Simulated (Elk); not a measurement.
# CaP5 (P6/mmm) in Elk: a series of runs

The runs below take CaP5 through band structure, with r2SCAN, TB-mBJ.

Everything below comes from runs of Elk 11.2.3 (patched build). Logs are shortened: lines on timing, memory, paths and dates and some standing lists are left out, and cuts for length are marked.

**1. Starting point**

The structure is hexagonal, space group P6/mmm (No. 191). The conventional cell has a = 6.133 Å, b = 6.133 Å, c = 3.338 Å, α = 90.00°, β = 90.00°, γ = 120.00°. Ca (site symmetry 6/mmm) is surrounded by 2 Ca at 3.34 Å and 18 P at 3.49 to 3.54 Å. P (site symmetry mmm) has 4 P at 2.43 Å as nearest neighbours. P (site symmetry -6m2) has 6 P at 2.43 Å as nearest neighbours.

The cell was built by a generator and needn't be a form met in nature.

**2. Band structure, r2SCAN**

Contents of elk.in:

```
tasks
  0
  21

xctype
  100 497 498

rgkmax
  8.0

gmaxvr
  14.0

lmaxapw
  10

lmaxo
  10

nrmtscf
  1.5

nempty
  8

epsengy
  1e-05

maxscl
  120

stype
  3

swidth
  0.001837466

tforce
  .true.

mixtype
  1

beta0
  0.15

metagga
  .true.

plot1d
  8 80
  0.0 0.0 0.0
  0.5 0.0 0.0
  0.3333333333 0.3333333333 0.0
  0.0 0.0 0.0
  0.0 0.0 0.5
  0.5 0.0 0.5
  0.3333333333 0.3333333333 0.5
  0.0 0.0 0.5

sppath
  './'

avec
  11.58940686341 0.00000000000 0.00000000000
  -5.79471288034 10.03673229037 0.00000000000
  0.00000000000 0.00000000000 6.30864279719

atoms
  2
  'Ca.in'
  1
  0.0000000000 0.0000000000 0.0000000000   0.000 0.000 0.000
  'P.in'
  5
  0.5000000000 0.0000000000 0.5000000000   0.000 0.000 0.000
  0.5000000000 0.5000000000 0.5000000000   0.000 0.000 0.000
  0.0000000000 0.5000000000 0.5000000000   0.000 0.000 0.000
  0.3333300000 0.6666700000 0.0000000000   0.000 0.000 0.000
  0.6666700000 0.3333300000 0.0000000000   0.000 0.000 0.000

ngridk
  3 3 5
```

Contents of Ca.in:

```
 'Ca'                                       : spsymb
 'calcium'                                  : spname
  -20.0000                                  : spzn
   73057.72475                              : spmass
  0.447214E-06    2.3400    50.3684    500    : rminsp, rmt, rmaxsp, nrmt
   8                                        : nstsp
   1   0   1   2.00000  T                   : nsp, lsp, ksp, occsp, spcore
   2   0   1   2.00000  T
   2   1   1   2.00000  T
   2   1   2   4.00000  T
   3   0   1   2.00000  F
   3   1   1   2.00000  F
   3   1   2   4.00000  F
   4   0   1   2.00000  F
   1                                        : apword
    0.1500   0  F                           : apwe0, apwdm, apwve
   0                                        : nlx
  5    : nlorb
   0   2                                    : lorbl, lorbord
    0.1500   0  F                           : lorbe0, lorbdm, lorbve
    0.1500   1  F
   1   2                                    : lorbl, lorbord
    0.1500   0  F                           : lorbe0, lorbdm, lorbve
    0.1500   1  F
   0   2                                    : lorbl, lorbord
    0.1500   0  F                           : lorbe0, lorbdm, lorbve
   -1.7208   0  T
   1   2                                    : lorbl, lorbord
    0.1500   0  F                           : lorbe0, lorbdm, lorbve
   -1.0235   0  T
   2   2
    0.3000   0  F
    0.3000   1  F
```

Contents of P.in:

```
 'P'                                        : spsymb
 'phosphorus'                               : spname
  -15.0000                                  : spzn
   56461.71230                              : spmass
  0.516398E-06    2.1500    39.7177    400    : rminsp, rmt, rmaxsp, nrmt
   7                                        : nstsp
   1   0   1   2.00000  T                   : nsp, lsp, ksp, occsp, spcore
   2   0   1   2.00000  T
   2   1   1   2.00000  T
   2   1   2   4.00000  T
   3   0   1   2.00000  F
   3   1   1   1.00000  F
   3   1   2   2.00000  F
   1                                        : apword
    0.1500   0  F                           : apwe0, apwdm, apwve
   0                                        : nlx
  4    : nlorb
   0   2                                    : lorbl, lorbord
    0.1500   0  F                           : lorbe0, lorbdm, lorbve
    0.1500   1  F
   1   2                                    : lorbl, lorbord
    0.1500   0  F                           : lorbe0, lorbdm, lorbve
    0.1500   1  F
   0   2                                    : lorbl, lorbord
    0.1500   0  F                           : lorbe0, lorbdm, lorbve
   -0.5151   0  T
   2   2
    0.3000   0  F
    0.3000   1  F
```

Potentials or basis: APW+lo.

Command:

```sh
> OMP_NUM_THREADS=8 elk
```

INFO.OUT:

```text
┌─────────────────────────┐
│ Elk code version 11.2.3 │
└─────────────────────────┘

All units are atomic (Hartree, Bohr, etc.)

┌─────────────────────────────────────────────────┐
│ Ground-state run starting from atomic densities │
└─────────────────────────────────────────────────┘

Lattice vectors :
   11.58940686       0.000000000       0.000000000
  -5.794712880       10.03673229       0.000000000
   0.000000000       0.000000000       6.308642797

Reciprocal lattice vectors :
  0.5421489970      0.3130100201      -0.000000000
   0.000000000      0.6260190195       0.000000000
   0.000000000      -0.000000000      0.9959646645

Unit cell volume      :    733.8199050
Brillouin zone volume :   0.3380260085

Muffin-tin inner radius fraction :   0.1000000000E-01

Nuclei treated as point charges

Species : 1 (Ca)
 parameters loaded from : Ca.in
 name : calcium
 nuclear charge    :   -20.00000000
 electronic charge :    20.00000000
 atomic mass :    73057.72475
 muffin-tin radius :    2.340000000
 number of radial points in muffin-tin :   1497
 inner part over the whole radius :   0.9979633018E-02
 number on inner part of muffin-tin    :    985
 approximate nuclear radius :   0.6614485811E-04
 number of mesh points to nuclear radius :    333
 atomic positions (lattice), magnetic fields (Cartesian) :
  1 :   0.00000000  0.00000000  0.00000000    0.00000000  0.00000000  0.00000000

Species : 2 (P)
 parameters loaded from : P.in
 name : phosphorus
 nuclear charge    :   -15.00000000
 electronic charge :    15.00000000
 atomic mass :    56461.71230
 muffin-tin radius :    2.150000000
 number of radial points in muffin-tin :   1197
 inner part over the whole radius :   0.9970422065E-02
 number on inner part of muffin-tin    :    785
 approximate nuclear radius :   0.6081821256E-04
 number of mesh points to nuclear radius :    261
 atomic positions (lattice), magnetic fields (Cartesian) :
  1 :   0.50000000  0.00000000  0.50000000    0.00000000  0.00000000  0.00000000
  2 :   0.50000000  0.50000000  0.50000000    0.00000000  0.00000000  0.00000000
  3 :   0.00000000  0.50000000  0.50000000    0.00000000  0.00000000  0.00000000
  4 :   0.33333000 -0.33333000  0.00000000    0.00000000  0.00000000  0.00000000
  5 :  -0.33333000  0.33333000  0.00000000    0.00000000  0.00000000  0.00000000

Total number of atoms per unit cell :    6
Total muffin-tin volume :    261.8194060
 ratio of muffin-tin to unit cell volume :   0.3567897303

Spin treatment :
 spin-unpolarised

Number of Bravais lattice symmetries :    4
Number of crystal symmetries         :    4
Crystal has inversion symmetry
[... 156 lines left out ...]

RMS change in Kohn-Sham potential (target) :    9184.331103     (   1000000.000    )
Absolute change in total energy (target)   :    1.830639017     (  0.1000000000E-05)

[... 17 loops left out; their totals and residuals stand in TOTENERGY.OUT and RMSDVS.OUT ...]

┌──────────────────┐
│ Loop number : 20 │
└──────────────────┘

Energies :
 Fermi                       :     0.30219819386848
 sum of occupied eigenvalues :     -1332.5858073320
 electron kinetic            :      2418.4956978233
 core electron kinetic       :      2330.3873803955
 Coulomb                     :     -4656.3931225860
 Coulomb potential           :     -3554.2110211244
 nuclear-nuclear             :     -424.34965475864
 electron-nuclear            :     -4918.4797951617
 Madelung                    :     -2879.2876120238
 xc potential                :     -196.87048403097
 exchange                    :     -149.88179126856
 correlation                 :     -3.8608600162095
 electron entropic           :    -0.12997199848380E-02
 total energy                :     -2391.6413757674
[... 12 lines left out ...]
 interstitial                :    10.99994497
 muffin-tins (core leakage)
  species : 1 (Ca)
   atom 1                    :    17.99469222     (  0.1307916619E-07)
  species : 2 (P)
   atom 1                    :    13.16586208     (  0.4396327195E-03)
   atom 2                    :    13.16582214     (  0.4396370950E-03)
   atom 3                    :    13.16586236     (  0.4396262675E-03)
   atom 4                    :    13.25390811     (  0.4436158160E-03)
   atom 5                    :    13.25390811     (  0.4436158160E-03)
 total in muffin-tins        :    84.00005503
 total calculated charge     :    94.99779022
 total charge                :    95.00000000
 error                       :   0.2209783905E-02

RMS change in Kohn-Sham potential (target) :    17049.08073     (   1000000.000    )
Absolute change in total energy (target)   :   0.7315475159E-06 (  0.1000000000E-05)

Convergence targets achieved

┌──────────────────┐
│ Loop number : 21 │
└──────────────────┘

Energies :
 Fermi                       :     0.30219804054586
 sum of occupied eigenvalues :     -1332.5858155607
 electron kinetic            :      2418.4956897009
 core electron kinetic       :      2330.3873725681
 Coulomb                     :     -4656.3931240077
 Coulomb potential           :     -3554.2110080010
 nuclear-nuclear             :     -424.34965475864
 electron-nuclear            :     -4918.4798069462
 Madelung                    :     -2879.2876200072
 xc potential                :     -196.87049726061
 exchange                    :     -149.88179180377
 correlation                 :     -3.8608599737859
 electron entropic           :    -0.12997189604481E-02
 total energy                :     -2391.6413858033
[... 12 lines left out ...]
 interstitial                :    10.99994311
 muffin-tins (core leakage)
  species : 1 (Ca)
   atom 1                    :    17.99469152     (  0.1307954633E-07)
  species : 2 (P)
   atom 1                    :    13.16585302     (  0.4396328757E-03)
   atom 2                    :    13.16584154     (  0.4396369824E-03)
   atom 3                    :    13.16584967     (  0.4396266017E-03)
   atom 4                    :    13.25391057     (  0.4436157511E-03)
   atom 5                    :    13.25391057     (  0.4436157511E-03)
 total in muffin-tins        :    84.00005689
 total calculated charge     :    94.99779022
 total charge                :    95.00000000
 error                       :   0.2209784161E-02

┌──────────────────────────────┐
│ Self-consistent loop stopped │
└──────────────────────────────┘

Warning : core states of species 2 leak from the muffin-tin :   0.4436157511E-03

Wrote STATE.OUT

Warning : forces can be off the total's slope at a low rgkmax or by a GGA

Forces :
 species :    1 (Ca)
  atom :    1
   Hellmann-Feynman          :     0.00000000    0.00000000    0.00000000
   IBS                       :     0.00000000    0.00000000    0.00000000
   total force               :     0.00000000    0.00000000    0.00000000
   total magnitude           :     0.00000000
 species :    2 (P)
  atom :    1
   Hellmann-Feynman          :     0.00000000    0.00000000    0.00000000
   IBS                       :     0.00000000    0.00000000    0.00000000
   total force               :     0.00000000    0.00000000    0.00000000
   total magnitude           :     0.00000000
  atom :    2
   Hellmann-Feynman          :     0.00000000    0.00000000    0.00000000
   IBS                       :     0.00000000    0.00000000    0.00000000
   total force               :     0.00000000    0.00000000    0.00000000
   total magnitude           :     0.00000000
  atom :    3
   Hellmann-Feynman          :     0.00000000    0.00000000    0.00000000
   IBS                       :     0.00000000    0.00000000    0.00000000
   total force               :     0.00000000    0.00000000    0.00000000
   total magnitude           :     0.00000000
  atom :    4
   Hellmann-Feynman          :     0.00003031   -0.00001245   -0.00000000
   IBS                       :    -0.00000264   -0.00000296    0.00000000
   total force               :     0.00002766   -0.00001541    0.00000000
   total magnitude           :     0.00003167
  atom :    5
   Hellmann-Feynman          :    -0.00003031    0.00001245    0.00000000
   IBS                       :     0.00000264    0.00000296   -0.00000000
   total force               :    -0.00002766    0.00001541    0.00000000
   total magnitude           :     0.00003167
```

Wall time 1.8 min (8 threads of Arm Neoverse V1, shared host); peak memory 1.3 GiB.

What came out:

| Item | Value |
| --- | --- |
| Free energy | -65079.8775 eV |
| Band gap along the path | none (metal or under the smearing width) |
| Density of states at the Fermi level | 4.33 states/eV per cell |

Levels at the corners of the path, in eV from the Fermi level:
```
point  band 13  band 14  band 15  band 16  band 17  band 18  band 19  band 20  band 21  band 22
    Γ    -1.20    -0.76    -0.76    -0.28     0.02     0.02     0.86     1.27     1.37     1.37
    M    -2.81    -2.81    -1.85    -0.74    -0.20    -0.06     1.22     1.99     2.35     2.73
    K    -3.22    -2.57    -2.57    -0.60    -0.60    -0.05     0.67     2.76     2.99     2.99
    Γ    -1.20    -0.76    -0.76    -0.28     0.02     0.02     0.86     1.27     1.37     1.37
    A    -3.67    -3.67    -2.11    -2.11     0.44     1.07     1.07     1.68     1.81     4.19
    L    -3.59    -3.16    -2.11    -1.72    -1.67    -1.57     1.14     1.51     1.88     2.70
    H    -4.10    -4.10    -2.44    -1.15    -0.68    -0.64    -0.64     1.01     2.32     2.32
    A    -3.67    -3.67    -2.11    -2.11     0.44     1.07     1.07     1.68     1.81     4.19
```

Caveat: the k mesh is coarse (spacing up to 0.39 Å⁻¹), so the values aren't converged; this program builds an approximate local potential for meta-GGAs, so gaps lie well below those of generalised Kohn-Sham codes, and volumes and moduli can be off by 1 to 2 % and 10 %; some core charge leaks from the spheres.

**3. Band structure, TB-mBJ**

Edit elk.in of step 2 so:

```diff
@@ -5,3 +5,3 @@
 xctype
-  100 497 498
+  100 208 12
 
@@ -36,5 +36,2 @@
   0.001837466
-
-tforce
-  .true.
```

Ca.in is that of step 2.

P.in is that of step 2.

Potentials or basis: APW+lo.

Command:

```sh
> OMP_NUM_THREADS=8 elk
```

INFO.OUT:

```text
┌─────────────────────────┐
│ Elk code version 11.2.3 │
└─────────────────────────┘

All units are atomic (Hartree, Bohr, etc.)

┌─────────────────────────────────────────────────┐
│ Ground-state run starting from atomic densities │
└─────────────────────────────────────────────────┘

Lattice vectors :
   11.58940686       0.000000000       0.000000000
  -5.794712880       10.03673229       0.000000000
   0.000000000       0.000000000       6.308642797

Reciprocal lattice vectors :
  0.5421489970      0.3130100201      -0.000000000
   0.000000000      0.6260190195       0.000000000
   0.000000000      -0.000000000      0.9959646645

Unit cell volume      :    733.8199050
Brillouin zone volume :   0.3380260085

Muffin-tin inner radius fraction :   0.1000000000E-01

Nuclei treated as point charges

Species : 1 (Ca)
[... 252 lines left out ...]

RMS change in Kohn-Sham potential (target) :   0.2463479729E-02 (   1000000.000    )
Absolute change in total energy (target)   :   0.6703053259E-06 (  0.1000000000E-05)

Convergence targets achieved

┌──────────────────┐
│ Loop number : 26 │
└──────────────────┘

Energies :
 Fermi                       :     0.27845906894589
 sum of occupied eigenvalues :     -1348.8644011459
 electron kinetic            :      2405.0455784138
 core electron kinetic       :      2319.6450716548
 Coulomb                     :     -4643.4955709593
 Coulomb potential           :     -3545.6823694737
 nuclear-nuclear             :     -424.34965475864
 electron-nuclear            :     -4901.2040711030
 Madelung                    :     -2870.6543862224
 xc potential                :     -208.22761008598
 exchange                    :      0.0000000000000
 correlation                 :      0.0000000000000
 electron entropic           :    -0.14788510283958E-02
 total energy                :     -2238.4514713965
[... 14 lines left out ...]
  species : 1 (Ca)
   atom 1                    :    18.06018321     (  0.7586349327E-08)
  species : 2 (P)
   atom 1                    :    13.10404025     (  0.3627142746E-03)
   atom 2                    :    13.10399795     (  0.3627116774E-03)
   atom 3                    :    13.10404100     (  0.3627141670E-03)
   atom 4                    :    13.19466302     (  0.3663197179E-03)
   atom 5                    :    13.19466302     (  0.3663197179E-03)
 total in muffin-tins        :    83.76158848
 total calculated charge     :    94.99817590
 total charge                :    95.00000000
 error                       :   0.1824101278E-02

Tran-Blaha '09 constant c :    1.114916662

┌──────────────────────────────┐
│ Self-consistent loop stopped │
└──────────────────────────────┘

Warning : core states of species 2 leak from the muffin-tin :   0.3663197179E-03

Wrote STATE.OUT
```

Wall time 2.2 min (8 threads of Arm Neoverse V1, shared host); peak memory 1.5 GiB.

What came out:

```
Band gap along the path              : none (metal or under the smearing width)
Density of states at the Fermi level : 4.71 states/eV per cell
```

Levels at the corners of the path, in eV from the Fermi level:
```
point  band 14  band 15  band 16  band 17  band 18  band 19  band 20  band 21
    Γ    -0.72    -0.72     0.00     0.00     0.04     0.92     1.37     1.42
    M    -2.81    -1.70    -0.66    -0.24    -0.09     1.03     2.11     2.32
    K    -2.50    -2.50    -0.58    -0.58    -0.07     0.51     2.66     2.71
    Γ    -0.72    -0.72     0.00     0.00     0.04     0.92     1.37     1.42
    A    -3.80    -2.15    -2.15     0.54     1.02     1.02     1.77     1.99
    L    -3.18    -2.06    -1.81    -1.74    -1.64     1.05     1.33     1.59
    H    -4.13    -2.41    -1.19    -0.75    -0.66    -0.66     1.00     1.92
    A    -3.80    -2.15    -2.15     0.54     1.02     1.02     1.77     1.99
```

Caveat: the k mesh is coarse (spacing up to 0.39 Å⁻¹), so the values aren't converged; this is a model potential without an energy functional, so only levels have meaning; some core charge leaks from the spheres.
